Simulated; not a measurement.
# BiSb3O2: one candidate of a structure search

Where does this trial cell of BiSb3O2 go when cell and atoms are let free?

Program: an electronic-structure code. Level of theory: DFT PBE, scalar-relativistic, plane waves, PAW. These are calculated values, not measurements.

## (1) The system as given

Symmetry: P4/mmm, No. 123, tetragonal system. Conventional cell: a = 5.884 Å, b = 5.884 Å, c = 7.940 Å, α = 90.00°, β = 90.00°, γ = 90.00°. Sb (site symmetry mmm) has 2 Sb at 2.94 Å as nearest neighbours. Around Sb (site symmetry 4/mmm) lie 4 Sb at 2.94 Å. Bi (site symmetry 4/mmm) has 2 O at 1.23 Å as nearest neighbours. Around O (site symmetry 4mm) lie 1 Bi at 1.23 Å.

As a file:

```cif
data_structure
_symmetry_space_group_name_H-M 'P4/mmm'
_symmetry_Int_Tables_number 123
_cell_length_a 5.8844
_cell_length_b 5.8844
_cell_length_c 7.9403
_cell_angle_alpha 90.000
_cell_angle_beta 90.000
_cell_angle_gamma 90.000
_cell_volume 274.94
loop_
_atom_site_label
_atom_site_type_symbol
_atom_site_symmetry_multiplicity
_atom_site_Wyckoff_symbol
_atom_site_fract_x
_atom_site_fract_y
_atom_site_fract_z
_atom_site_occupancy
Sb1 Sb 2 e 0.00000 0.50000 0.50000 1
Sb2 Sb 1 d 0.50000 0.50000 0.50000 1
Bi1 Bi 1 a 0.00000 0.00000 0.00000 1
O1 O 2 g 0.00000 0.00000 0.84455 1
```

A structure generator made this guess: random cell by space group and Wyckoff sites (P4/mmm, No. 123). The dimensions are guesses.

## (2) The guess as it stands, on a coarse mesh

File input.yaml:

```yaml
crystal:
  lattice:
    - [5.88436194, 0.0, 0.0]
    - [0.0, 5.88436194, 0.0]
    - [0.0, 0.0, 7.94033504]
  atoms:
    - { symbol: Sb, position: [0.0, 0.5, 0.5] }
    - { symbol: Sb, position: [0.5, 0.0, 0.5] }
    - { symbol: Sb, position: [0.5, 0.5, 0.5] }
    - { symbol: Bi, position: [0.0, 0.0, 0.0] }
    - { symbol: O, position: [0.0, 0.0, 0.84454769] }
    - { symbol: O, position: [0.0, 0.0, 0.15545231] }
basis:
  ecutwfc: 420
kpoints:
  mp_grid: { grid: [4, 4, 2] }
hamiltonian:
  xc: pbe
scf:
  occupations: { method: gaussian, width: 0.1 }
  lower_state_search: "off"
output:
  forces: true
  stress: true
  eigenvalues: true
```

Command:

```console
$ dft run input.yaml --threads 1 --pin off --max-ram 2560MiB --backend cpu --events-out ev --progress --plain --runs-dir out
```

Standard output, cut to the lines that bear on the results:

```text
Warning: RAYON_NUM_THREADS=1 ignored (pool sized by the plan → 1); use --threads N
[...]
Pseudopotentials: kind: paw
Pseudopotential: Sb, paw, valence charge 15, recommended cutoff 420 eV (normal), Sb.paw
Pseudopotential: Bi, paw, valence charge 15, recommended cutoff 420 eV (normal), Bi.paw
Pseudopotential: O, paw, valence charge 6, recommended cutoff 420 eV (normal), O.paw
Functional definition: PBE
[...]
Crystal: 6 atoms, lattice volume = 274.940 Å³
Basis set: ecut = 420 eV, 5375 PW (Γ), exchange–correlation on 80×80×108 points (8 copies of the dense FFT grid, shifted against one another)
Bands: 44, of which v1, the nominal top of the filled ones, is band 36 counted from 1 (35 counted from 0)
Symmetry: 16 space group operations
[...]
SCF converged after 12 iterations
Free energy (F): -32921.336086 eV
[...]
E sigma→0 (E₀):  -32921.319023 eV
Entropy (-TS):   -0.034126 eV (-5.688 meV/atom)
Fermi energy:    3.331719 eV
[...]
--- Forces (eV/Å), atoms counted from 1 ---
  atom   1  Sb     0.00000000    -0.00000000     0.00000000
  atom   2  Sb     0.00000000    -0.00000000     0.00000000
  atom   3  Sb     0.00000000    -0.00000000     0.00000000
  atom   4  Bi     0.00000000     0.00000000     0.00000000
  atom   5  O      0.00000000     0.00000000  -144.17577403
  atom   6  O      0.00000000     0.00000000   144.17577403
[...]
--- Stress (GPa, compression-positive) ---
       -1.810686       0.000000       0.000000
        0.000000      -1.810686       0.000000
        0.000000       0.000000     206.218234
  P = ⅓ Tr σ = 67.5323 GPa (675.323 kbar)
--- Band table (eV; the first three rows and the last of 12) ---
[...]
```

Wall time 9.2 s (1 thread of Intel Xeon Platinum 8488C (Sapphire Rapids), shared host); peak memory 0.57 GiB.

From the probe: pressure 67.5 GPa, largest force 144.18 eV/Å, gap on this mesh none (metal). A cheap, loose relaxation comes first.

## (3) Coarse relaxation

input.yaml: that of step 2 with these lines changed.

```diff
@@ -25 +25,6 @@
   eigenvalues: true
+relax:
+  adjacent_minimum: "off"
+  f_tol: 0.04
+  max_steps: 70
+  cell: { stress_tol: 0.4 }
```

Command:

```console
$ dft run input.yaml --threads 1 --pin off --max-ram 2560MiB --backend cpu --events-out ev --progress --plain --runs-dir out
```

Standard output:

```text
Warning: RAYON_NUM_THREADS=1 ignored (pool sized by the plan → 1); use --threads N
Engine: dft, x86_64-unknown-linux-gnu
Pseudopotentials: kind: paw
Pseudopotential: Sb, paw, valence charge 15, recommended cutoff 420 eV (normal), Sb.paw
Pseudopotential: Bi, paw, valence charge 15, recommended cutoff 420 eV (normal), Bi.paw
Pseudopotential: O, paw, valence charge 6, recommended cutoff 420 eV (normal), O.paw
Functional definition: PBE
  parameter kappa = 0.804
  parameter beta = 0.06672455060314922
  exchange = pbe_x(kappa = kappa, mu = beta*pi^2/3)
  correlation = pbe_c(beta = beta)
Crystal: 6 atoms, lattice volume = 274.940 Å³
Basis set: ecut = 420 eV, 5375 PW (Γ), exchange–correlation on 80×80×108 points (8 copies of the dense FFT grid, shifted against one another)
Bands: 44, of which v1, the nominal top of the filled ones, is band 36 counted from 1 (35 counted from 0)
Symmetry: 16 space group operations
Space group: P4/mmm (ITA 123), of the structure as read, at distance tolerance 6.5e-5 Å
k-points: 12 of 32
Non-local potential: Sb, projectors of the file, l = 0: 2, l = 1: 2, l = 2: 2, l = 3: 2
Non-local potential: Bi, projectors of the file, l = 0: 2, l = 1: 2, l = 2: 2, l = 3: 2
Non-local potential: O, projectors of the file, l = 0: 2, l = 1: 2, l = 2: 1
PAW form: soft (Blöchl's): semilocal exchange-correlation on the pseudo side does not see the compensation charge
PAW one-centre angular grid: Sb, 590 points (default); XC on 64 Gauss nodes
PAW one-centre angular grid: Bi, 590 points (default); XC on 64 Gauss nodes
PAW one-centre angular grid: O, 110 points (default); XC on 64 Gauss nodes
Initial density: superposition of atomic densities (neutral atoms: chi_scale 0, normalization atom), corrected by the library's trained network
Initial wavefunctions: pseudopotential atomic-orbital guess
Functional: x = pbe(κ = 0.804, μ = 0.2195149727645171), c = pbe(β = 0.06672455060314922)
SCF iter   1: F=—  HF=-32927.825993 eV  |F-HF|=—  |Δ(HF+E_count)|=         —  Δρ=7.34e-2  dr2=1.94e1  ethr=1.77e-3  ⟨swp⟩=9.2  Hψ=2783  notcnv=0
preconditioner: auto → LDOS  [metal: Δε(μ)=0.076 eV  Ē_g=9.052 eV  σ=0.100 eV  W_gap=0.40  n_scr=40 (ndim 8)  ℏωp=11.8 eV  f_vac=0.276  D(μ)=4.40/eV (n_scr^D=20)  β→1.0]
SCF iter   2: F=—  HF=-32934.570197 eV  |F-HF|=—  |Δ(HF+E_count)|=    6.74e0  Δρ=1.30e-1  dr2=5.61e1  ethr=1.77e-3  ⟨swp⟩=5.4  Hψ=1961  notcnv=0  defer=23  recentre
SCF iter   3: F=—  HF=-32921.687816 eV  |F-HF|=—  |Δ(HF+E_count)|=    1.29e1  Δρ=1.36e-2  dr2=2.20e0  ethr=1.77e-3  ⟨swp⟩=4.7  Hψ=1824  notcnv=0  defer=23
SCF iter   4: F=—  HF=-32921.379535 eV  |F-HF|=—  |Δ(HF+E_count)|=   3.08e-1  Δρ=7.35e-3  dr2=1.75e-1  ethr=1.77e-3  ⟨swp⟩=3.0  Hψ=692  notcnv=0  defer=27
SCF iter   5: F=—  HF=-32921.343149 eV  |F-HF|=—  |Δ(HF+E_count)|=   3.64e-2  Δρ=2.40e-3  dr2=1.05e-1  ethr=2.43e-4  ⟨swp⟩=2.2  Hψ=1079  notcnv=0  defer=26
SCF iter   6: F=—  HF=-32921.335737 eV  |F-HF|=—  |Δ(HF+E_count)|=   7.41e-3  Δρ=7.63e-4  dr2=1.93e-3  ethr=1.46e-4  ⟨swp⟩=1.7  Hψ=555  notcnv=0  defer=25
SCF iter   7: F=—  HF=-32921.336351 eV  |F-HF|=—  |Δ(HF+E_count)|=   6.13e-4  Δρ=4.71e-4  dr2=5.02e-3  ethr=2.69e-6  ⟨swp⟩=2.0  Hψ=921  notcnv=0  defer=25
SCF iter   8: F=—  HF=-32921.336170 eV  |F-HF|=—  |Δ(HF+E_count)|=   1.81e-4  Δρ=1.31e-4  dr2=1.47e-4  ethr=2.69e-6  ⟨swp⟩=2.0  Hψ=541  notcnv=0  defer=25
SCF iter   9: F=—  HF=-32921.336187 eV  |F-HF|=—  |Δ(HF+E_count)|=   1.73e-5  Δρ=6.05e-5  dr2=8.58e-5  ethr=2.04e-7  ⟨swp⟩=2.2  Hψ=734  notcnv=0  defer=25
SCF iter  10: F=—  HF=-32921.336083 eV  |F-HF|=—  |Δ(HF+E_count)|=   1.05e-4  Δρ=1.99e-5  dr2=7.46e-6  ethr=1.19e-7  ⟨swp⟩=1.8  Hψ=537  notcnv=0  defer=25
SCF iter  11: F=—  HF=-32921.336085 eV  |F-HF|=—  |Δ(HF+E_count)|=   2.85e-6  Δρ=7.77e-6  dr2=7.65e-7  ethr=1.04e-8  ⟨swp⟩=2.1  Hψ=656  notcnv=0  defer=25
SCF iter  12: F=-32921.336086 eV  HF=-32921.336086 eV  |F-HF|=6.81e-9  |Δ(HF+E_count)|=   3.30e-7  Δρ=1.29e-6  dr2=2.10e-8  ethr=1.39e-10  ⟨swp⟩=14.5  Hψ=3291  notcnv=0
SCF 1 converged in 12 iterations: F = -32921.336086 eV  dr2 = 2.10e-8
relax step   1: F+E_penalty+E_count = -32921.33608570 eV  Δ(F+E_penalty+E_count) = +0.000e0 eV  max|allowed force component| = 1.442e2 eV/Å  Δτ_max = 0.0000 Å  P = +67.532 GPa  Ω = 274.940 Å³  (12 SCF iters, dr2 threshold 1.00e-7 eV, accepted)
[... from here on, the SCF cycles and remarks between the steps are left out ...]
relax step   2: F+E_penalty+E_count = -32958.74135578 eV  Δ(F+E_penalty+E_count) = -3.741e1 eV  max|allowed force component| = 4.875e1 eV/Å  Δτ_max = 0.1953 Å  P = +25.755 GPa  Ω = 277.956 Å³  energy of the carried Pulay correction = -5.747e-3 eV  (10 SCF iters, dr2 threshold 6.00e-7 eV, accepted)
relax step   3: F+E_penalty+E_count = -32967.50989305 eV  Δ(F+E_penalty+E_count) = -8.769e0 eV  max|allowed force component| = 2.452e1 eV/Å  Δτ_max = 0.0519 Å  P = +12.889 GPa  Ω = 289.133 Å³  energy of the carried Pulay correction = -2.651e-2 eV  (11 SCF iters, dr2 threshold 6.00e-7 eV, accepted)
relax step   4: F+E_penalty+E_count = -32972.50554758 eV  Δ(F+E_penalty+E_count) = -4.996e0 eV  max|allowed force component| = 1.159e1 eV/Å  Δτ_max = 0.1119 Å  P = +7.197 GPa  Ω = 276.642 Å³  energy of the carried Pulay correction = -3.251e-3 eV  (10 SCF iters, dr2 threshold 6.00e-7 eV, accepted)
relax step   5: F+E_penalty+E_count = -32974.74422726 eV  Δ(F+E_penalty+E_count) = -2.239e0 eV  max|allowed force component| = 5.000e0 eV/Å  Δτ_max = 0.0572 Å  P = +3.443 GPa  Ω = 281.120 Å³  energy of the carried Pulay correction = -1.171e-2 eV  (9 SCF iters, dr2 threshold 6.00e-7 eV, accepted)
relax step   6: F+E_penalty+E_count = -32975.35191958 eV  Δ(F+E_penalty+E_count) = -6.077e-1 eV  max|allowed force component| = 1.095e0 eV/Å  Δτ_max = 0.1846 Å  P = -2.178 GPa  Ω = 298.247 Å³  energy of the carried Pulay correction = -4.284e-2 eV  (10 SCF iters, dr2 threshold 6.00e-7 eV, accepted)
relax step   7: F+E_penalty+E_count = -32975.63102923 eV  Δ(F+E_penalty+E_count) = -2.791e-1 eV  max|allowed force component| = 2.247e-1 eV/Å  Δτ_max = 0.0278 Å  P = -0.675 GPa  Ω = 278.782 Å³  energy of the carried Pulay correction = -7.310e-3 eV  (7 SCF iters, dr2 threshold 6.00e-7 eV, accepted)
relax step   8: F+E_penalty+E_count = -32975.74962338 eV  Δ(F+E_penalty+E_count) = -1.186e-1 eV  max|allowed force component| = 3.561e-1 eV/Å  Δτ_max = 0.0566 Å  P = -0.089 GPa  Ω = 268.082 Å³  energy of the carried Pulay correction = +1.331e-2 eV  (7 SCF iters, dr2 threshold 6.00e-7 eV, accepted)
relax step   9: F+E_penalty+E_count = -32975.85024560 eV  Δ(F+E_penalty+E_count) = -1.006e-1 eV  max|allowed force component| = 6.357e-1 eV/Å  Δτ_max = 0.0866 Å  P = +0.216 GPa  Ω = 256.687 Å³  energy of the carried Pulay correction = +3.618e-2 eV  (7 SCF iters, dr2 threshold 6.00e-7 eV, accepted)
relax step  10: F+E_penalty+E_count = -32975.97772044 eV  Δ(F+E_penalty+E_count) = -1.275e-1 eV  max|allowed force component| = 6.982e-1 eV/Å  Δτ_max = 0.1150 Å  P = +0.205 GPa  Ω = 245.584 Å³  energy of the carried Pulay correction = +5.943e-2 eV  (7 SCF iters, dr2 threshold 6.00e-7 eV, accepted)
relax step  11: F+E_penalty+E_count = -32976.12006865 eV  Δ(F+E_penalty+E_count) = -1.423e-1 eV  max|allowed force component| = 4.897e-1 eV/Å  Δτ_max = 0.1394 Å  P = -0.009 GPa  Ω = 233.795 Å³  energy of the carried Pulay correction = +8.523e-2 eV  (7 SCF iters, dr2 threshold 6.00e-7 eV, accepted)
relax step  12: F+E_penalty+E_count = -32976.26633577 eV  Δ(F+E_penalty+E_count) = -1.463e-1 eV  max|allowed force component| = 5.300e-1 eV/Å  Δτ_max = 0.1531 Å  P = -0.129 GPa  Ω = 220.154 Å³  energy of the carried Pulay correction = +1.166e-1 eV  (9 SCF iters, dr2 threshold 6.00e-7 eV, accepted)
relax step  13: F+E_penalty+E_count = -32976.46661888 eV  Δ(F+E_penalty+E_count) = -2.003e-1 eV  max|allowed force component| = 5.856e-1 eV/Å  Δτ_max = 0.1551 Å  P = -0.231 GPa  Ω = 206.505 Å³  energy of the carried Pulay correction = +1.498e-1 eV  (9 SCF iters, dr2 threshold 6.00e-7 eV, accepted)
relax step  14: F+E_penalty+E_count = -32976.48020947 eV  Δ(F+E_penalty+E_count) = -1.359e-2 eV  max|allowed force component| = 5.859e-1 eV/Å  Δτ_max = 0.0096 Å  P = -0.250 GPa  Ω = 205.845 Å³  energy of the carried Pulay correction = +1.515e-1 eV  (6 SCF iters, dr2 threshold 6.00e-7 eV, accepted)
relax step  15: F+E_penalty+E_count = -32976.59524080 eV  Δ(F+E_penalty+E_count) = -1.150e-1 eV  max|allowed force component| = 9.332e-2 eV/Å  Δτ_max = 0.1498 Å  P = +1.240 GPa  Ω = 193.296 Å³  energy of the carried Pulay correction = +1.838e-1 eV  (7 SCF iters, dr2 threshold 6.00e-7 eV, accepted)
relax step  16: F+E_penalty+E_count = -32976.49922136 eV  Δ(F+E_penalty+E_count) = +9.602e-2 eV  max|allowed force component| = 5.294e-1 eV/Å  Δτ_max = 0.0173 Å  P = -1.329 GPa  Ω = 203.099 Å³  energy of the carried Pulay correction = +1.584e-1 eV  (7 SCF iters, dr2 threshold 6.00e-7 eV, rejected (line search))
relax step  17: F+E_penalty+E_count = -32976.63017456 eV  Δ(F+E_penalty+E_count) = -3.493e-2 eV  max|allowed force component| = 6.714e-2 eV/Å  Δτ_max = 0.0128 Å  P = +0.007 GPa  Ω = 197.819 Å³  energy of the carried Pulay correction = +1.720e-1 eV  (9 SCF iters, accepted)
relax step  18: F+E_penalty+E_count = -32976.63066477 eV  Δ(F+E_penalty+E_count) = -4.902e-4 eV  max|allowed force component| = 1.266e-2 eV/Å  Δτ_max = 0.0062 Å  P = +0.042 GPa  Ω = 197.736 Å³  energy of the carried Pulay correction = +1.722e-1 eV  (6 SCF iters, dr2 threshold 2.82e-7 eV, accepted)
relax step  19: F+E_penalty+E_count = -32976.61355946 eV  Δ(F+E_penalty+E_count) = +1.711e-2 eV  max|allowed force component| = 1.317e-2 eV/Å  Δτ_max = 0.0000 Å  P = -0.354 GPa  Ω = 197.736 Å³  stress off target by 4.28e-1 GPa  SCF on the basis re-selected at this cell (its energy is not comparable with the rows above)  (6 SCF iters)
relax step  20: F+E_penalty+E_count = -32976.61724920 eV  Δ(F+E_penalty+E_count) = -3.690e-3 eV  max|allowed force component| = 3.313e-3 eV/Å  Δτ_max = 0.0041 Å  P = +0.045 GPa  Ω = 195.815 Å³  energy of the carried Pulay correction = +1.785e-3 eV  (5 SCF iters, dr2 threshold 4.59e-7 eV, accepted)
relax step  21: F+E_penalty+E_count = -32976.61578373 eV  Δ(F+E_penalty+E_count) = +1.465e-3 eV  max|allowed force component| = 2.895e-3 eV/Å  Δτ_max = 0.0000 Å  P = +0.036 GPa  Ω = 195.815 Å³  stress off target by 5.19e-2 GPa  SCF on the basis re-selected at this cell (its energy is not comparable with the rows above)  (4 SCF iters)
basis re-selected at this cell: Δ(F+E_penalty+E_count) = +1.465e-3 eV, ΔP = -0.009 GPa vs the last step (what re-selecting the basis moved, of the pressure what is left beyond the Pulay correction that the steps carried, after the strain that the cell walked since its last selection, with what the two solves' SCF thresholds leave and, on support functions, any second-order correction that the steps lacked; it is no measure of the basis error at this ecutwfc). This SCF's stress stands 5.19e-2 GPa from its target on what of the cell is left free (relax.cell.stress_tol is 4.00e-1 GPa) and its largest allowed force component is 2.90e-3 eV/Å (relax.f_tol is 4.00e-2 eV/Å): within both
SCF converged after 4 iterations
Free energy (F): -32976.615784 eV
Harris-Foulkes:  -32976.615784 eV  (|F-HF|=9.60e-10)
Internal energy: -32976.585672 eV  (E = F + TS)
E sigma→0 (E₀):  -32976.600728 eV
Entropy (-TS):   -0.030112 eV (-5.019 meV/atom)
Fermi energy:    5.577512 eV
--- Per-component energies (eV) ---
  E_band       = -914.921822
  E_kinetic    = 1259.381808
  E_local      = -9492.408826  (includes V_loc(G=0)·N_el)
  E_nonlocal   = 1743.811184
  E_hartree    = 4011.084349
  E_xc         = -708.018443
  E_vxc        = -612.648486  (∫ρ·V_xc dr)
  E_paw        = -24701.367651  (= ΣΔE_a)
  E_vpaw       = -1835.232115  (= ΣTr[D̂ρ^β])
  E_aug_tail   = 0.003999  (compensation charges beyond the density's cutoff)
  E_ewald      = -5089.072092
  E_smearing   = -0.030112  (= −TS)
  E_closure    = -0.000000  (closes the sum)
  Σ components = -32976.615784   (vs F -32976.615784, Δ=0.00e0)
--- Forces (eV/Å), atoms counted from 1 ---
  atom   1  Sb     0.00000000    -0.00000000     0.00000000
  atom   2  Sb     0.00000000    -0.00000000     0.00000000
  atom   3  Sb    -0.00000000     0.00000000     0.00000000
  atom   4  Bi     0.00000000     0.00000000     0.00000000
  atom   5  O      0.00000000     0.00000000    -0.00289517
  atom   6  O      0.00000000     0.00000000     0.00289517
  max |Σ_I F_I| component: 1.51e-28 eV/Å
--- Stress (GPa, compression-positive) ---
        0.051857      -0.000000       0.000000
       -0.000000       0.051857       0.000000
        0.000000       0.000000       0.004640
  P = ⅓ Tr σ = 0.0361 GPa (0.361 kbar)
--- Band table (eV; the first three rows and the last of 12) ---
  k-point 0: bands = ["-24.1389", "-23.9955", "-23.9784", "-23.8894", "-23.8219", "-23.8219", "-23.7937", "-23.7927", "-23.7906", "-23.7906", "-23.7630", "-23.6782", "-23.6782", "-23.6253", "-23.5840", "-17.8472", "-17.7042", "-17.7020", "-17.5687", "-17.5687", "-12.8565", "-11.6255", "-6.0730", "-5.0519", "-2.8562", "-0.1487", "0.0778", "0.0778", "1.8400", "1.8400", "2.6380", "2.6681", "3.2351", "3.2636", "3.2636", "5.4778", "5.9023", "5.9023", "7.4476", "7.5131", "7.5131", "8.3390", "9.8205", "10.5390"]
[... 3 lines left out ...]
--- Relaxed structure (19 steps of the walk, 18 accepted, 2 SCFs on fresh bases) ---
  F+E_penalty+E_count = -32976.61578373 eV   max|allowed force component| = 2.895e-3 eV/Å   (the final SCF, on the basis selected at the relaxed cell)
  cell:  # Å, volume = 195.8147 Å³
    - [5.587344199656979, -8.387478337298579e-34, 0.0]
    - [-9.258904658056872e-34, 5.587344199656979, 0.0]
    - [0.0, 0.0, 6.272410174792041]
  atoms:
    - { symbol: Sb, position: [1.725934986195119e-34, 0.49999999999999994, 0.49999999999999994] }
    - { symbol: Sb, position: [0.49999999999999994, -4.404037388114066e-35, 0.49999999999999994] }
    - { symbol: Sb, position: [0.49999999999999994, 0.49999999999999994, 0.49999999999999994] }
    - { symbol: Bi, position: [2.2785119631640532e-35, 1.427526244383264e-35, -2.912930780608147e-19] }
    - { symbol: O, position: [4.162703116785563e-35, 3.262175476978234e-35, 0.6583047179278625] }
    - { symbol: O, position: [1.3152412096179813e-35, 2.0388096341158062e-35, 0.34169528207213745] }
```

It took 3.1 min on 1 thread of Intel Xeon Platinum 8488C (Sapphire Rapids), shared host; peak memory 0.6 GiB.

Step by step:

```
step  energy from step 1 (eV/cell)  largest force component (eV/Å)  pressure (GPa)  volume (Å³)
   1                        0.0000                        144.1758           67.53       274.94
   2                      -37.4053                         48.7462           25.75       277.96
   3                      -46.1738                         24.5180           12.89       289.13
   4                      -51.1695                         11.5893            7.20       276.64
   5                      -53.4081                          5.0004            3.44       281.12
   6                      -54.0158                          1.0952           -2.18       298.25
   7                      -54.2949                          0.2247           -0.68       278.78
   8                      -54.4135                          0.3561           -0.09       268.08
   9                      -54.5142                          0.6357            0.22       256.69
  10                      -54.6416                          0.6982            0.20       245.58
  11                      -54.7840                          0.4897           -0.01       233.79
  12                      -54.9302                          0.5300           -0.13       220.15
  13                      -55.1305                          0.5856           -0.23       206.50
  14                      -55.1441                          0.5859           -0.25       205.85
  15                      -55.2592                          0.0933            1.24       193.30
  16                      -55.1631                          0.5294           -1.33       203.10
  17                      -55.2941                          0.0671            0.01       197.82
  18                      -55.2946                          0.0127            0.04       197.74
  19                      -55.2775                          0.0132           -0.35       197.74
  20                      -55.2812                          0.0033            0.04       195.81
  21                      -55.2797                          0.0029            0.04       195.81
```

Step 1 is the start. Steps 19, 21 each repeat the geometry before them on a plane-wave basis chosen anew, so the energy can jump there without any move. Step 16 was tried and not accepted.

|  | before | after | change |
| --- | --- | --- | --- |
| a (Å) | 5.884 | 5.587 | -5.0 % |
| b (Å) | 5.884 | 5.587 | -5.0 % |
| c (Å) | 7.940 | 6.272 | -21.0 % |
| volume (Å³/atom) | 45.82 | 32.64 | -28.8 % |
| shortest distance (Å) | 1.234 | 1.986 | +60.9 % |
| space group (0.01 Å) | P4/mmm | P4/mmm | same |

Forces and stress were held to the start's 16 operations: a distortion of lower symmetry was not tested.

[end of part 1 of 3]
